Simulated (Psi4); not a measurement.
# CdF2 (SMILES [F][Cd][F]) at HF/def2-TZVP (Cholesky decomposition, core potential, cholesky tolerance 0.001, sweep point 6)

Aim: the vertical singlet–triplet gap of CdF2 at HF/def2-TZVP (Cholesky decomposition, core potential, cholesky tolerance 0.001, sweep point 6), from 2 runs. 

The results are computed with Psi4 1.11.

2 further runs of the same task are left out: 2 set aside as unsound or not needed.

### Step 1. Starting point

CdF2 has 3 atoms, charge 0, and is taken as a singlet. SMILES: `[F][Cd][F]`. The shape is that of a PBE0-D4/def2-TZVP optimisation.

Bond lengths: F1–Cd2 1.921 Å, Cd2–F3 1.921 Å. Angles: F1–Cd2–F3 180.0°.

### Step 2. A single-point energy at HF/def2-TZVP (Cholesky decomposition, core potential, cholesky tolerance 0.001, sweep point 6)

File cdf2.inp:

```
memory 1.6 GB

molecule {
  0 1
  F      2.75654350     1.61212536     1.66976200
  Cd    -0.00699199    -0.04062911    -0.00831479
  F     -2.77014953    -1.69376153    -1.68639159
  units au
  symmetry c1
}

set basis def2-TZVP
set puream true
set scf_type cd
set cholesky_tolerance 0.001

result, w = energy("scf", return_wfn=True)
```

Run with:

```sh
$ psi4 -n 1 cdf2.inp cdf2.out
```

cdf2.out:

```text
[...]
    !!!  WARNING: ECP capability is in beta. Please check occupations closely.  !!!
[...]
  Running in c1 symmetry.
[...]
  Nuclear repulsion =  110.299829782792955
[...]
  Multiplicity = 1
[...]
  Nalpha       = 19
  Nbeta        = 19
[...]
    Number of basis functions: 102
[...]
   @RHF iter   1:  -365.68137899668926   -1.43390e+00   6.56883e-03 DIIS/ADIIS
[...]
   @RHF iter   8:  -365.85408979097838   -1.51728e-07   7.44108e-07 DIIS
[...]
    Orbital Energies [Eh]
    ---------------------
    Doubly Occupied:
       1A    -26.210081     2A    -26.210072     3A     -4.885728
       4A     -3.257864     5A     -3.257860     6A     -3.250880
       7A     -1.482578     8A     -1.472386     9A     -0.818500
      10A     -0.814445    11A     -0.814440    12A     -0.811721
      13A     -0.811663    14A     -0.574497    15A     -0.574496
      16A     -0.571204    17A     -0.553951    18A     -0.553950
      19A     -0.550179
[...]
  @RHF Final Energy:  -365.85408979097838
   => Energetics <=
    Nuclear Repulsion Energy =            110.2998297827929548
    One-Electron Energy =                -797.3547508990321830
    Two-Electron Energy =                 321.2008313252608787
    Total Energy =                       -365.8540897909783780
[...]
 Multipole Moments:
 ------------------------------------------------------------------------------------
     Multipole            Electronic (a.u.)      Nuclear  (a.u.)        Total (a.u.)
 ------------------------------------------------------------------------------------
 L = 1.  Multiply by 2.5417464519 to convert [e a0] to [Debye]
 Dipole X            :          0.0025367           -0.0022016            0.0003351
 Dipole Y            :          0.0002949           -0.0002559            0.0000390
 Dipole Z            :         -0.0006067            0.0004910           -0.0001156
 Magnitude           :                                                    0.0003566
[...]
```

Wall time 3.9 s (1 thread of Intel Xeon 6975P-C (Granite Rapids), shared host); peak memory 0.22 GiB.

### Step 3. The triplet, same level

File input.in:

```
memory 1.6 GB

molecule {
  0 3
  F      2.75654350     1.61212536     1.66976200
  Cd    -0.00699199    -0.04062911    -0.00831479
  F     -2.77014953    -1.69376153    -1.68639159
  units au
  symmetry c1
}

set basis def2-TZVP
set reference uhf
set puream true
set scf_type cd
set cholesky_tolerance 0.001
set maxiter 150

e_tot, wfn = energy("scf", return_wfn=True)
print_variables()
```

Run with:

```sh
$ psi4 -n 1 input.in input.out
```

input.out:

```text
[...]
    !!!  WARNING: ECP capability is in beta. Please check occupations closely.  !!!
[...]
  Running in c1 symmetry.
[...]
  Nuclear repulsion =  110.299829782792955
[...]
  Multiplicity = 3
[...]
  Nalpha       = 20
  Nbeta        = 18
[...]
    Number of basis functions: 102
[...]
   @UHF iter   1:  -365.49931214695044   -1.25183e+00   4.71552e-03 DIIS/ADIIS
[...]
   @UHF iter  18:  -365.59357799996559   -1.91856e-07   4.82487e-07 DIIS
[...]
   @S^2 Observed:                2.030559271E+00
[...]
    Orbital Energies [Eh]
    ---------------------
    Alpha Occupied:
       1A    -26.298208     2A    -26.298184     3A     -4.922370
       4A     -3.300836     5A     -3.282973     6A     -3.282968
       7A     -1.589822     8A     -1.581249     9A     -0.902533
      10A     -0.843219    11A     -0.843215    12A     -0.830241
      13A     -0.830175    14A     -0.730567    15A     -0.671479
      16A     -0.653358    17A     -0.653355    18A     -0.631652
      19A     -0.631647    20A     -0.253500
    Alpha Virtual:
      21A      0.029550    22A      0.029551    23A      0.130041
      24A      0.208947    25A      0.305155    26A      0.305163
[...]
  @UHF Final Energy:  -365.59357799996559
   => Energetics <=
    Nuclear Repulsion Energy =            110.2998297827929548
    One-Electron Energy =                -795.6391873922007107
    Two-Electron Energy =                 319.7457796094421951
    Total Energy =                       -365.5935779999655892
  UHF NO Occupations:
  HONO-2 :   18  A 1.9877765
  HONO-1 :   19  A 1.0000000
[...]
 Multipole Moments:
 ------------------------------------------------------------------------------------
     Multipole            Electronic (a.u.)      Nuclear  (a.u.)        Total (a.u.)
 ------------------------------------------------------------------------------------
 L = 1.  Multiply by 2.5417464519 to convert [e a0] to [Debye]
 Dipole X            :          0.0018394           -0.0022016           -0.0003623
 Dipole Y            :          0.0002132           -0.0002559           -0.0000428
 Dipole Z            :         -0.0006658            0.0004910           -0.0001748
 Magnitude           :                                                    0.0004045
[...]
```

Run time: 4.5 s. Hardware: 1 thread of Intel Xeon 6975P-C (Granite Rapids), shared host; peak memory 0.22 GiB.

### Step 4. Results

Level: HF/def2-TZVP (Cholesky decomposition, core potential, cholesky tolerance 0.001, sweep point 6).

| quantity | value |
| --- | --- |
| singlet: total energy | -365.85409 Eh |
| singlet: dipole moment | 0.00 D |
| singlet: HOMO energy | -14.97 eV |
| singlet: LUMO energy | 0.62 eV |
| singlet: HOMO–LUMO gap | 15.60 eV |
| triplet: total energy | -365.59358 Eh |
| triplet: dipole moment | 0.00 D |
| triplet: HOMO energy (highest over α and β) | -6.90 eV |
| triplet: LUMO energy (lowest over α and β) | -5.24 eV |
| triplet: ⟨S²⟩ | 2.031 |
| vertical energy of the triplet above the singlet | 7.089 eV |

What this shows: At this shape the triplet lies 7.09 eV (163 kcal/mol) above the singlet.
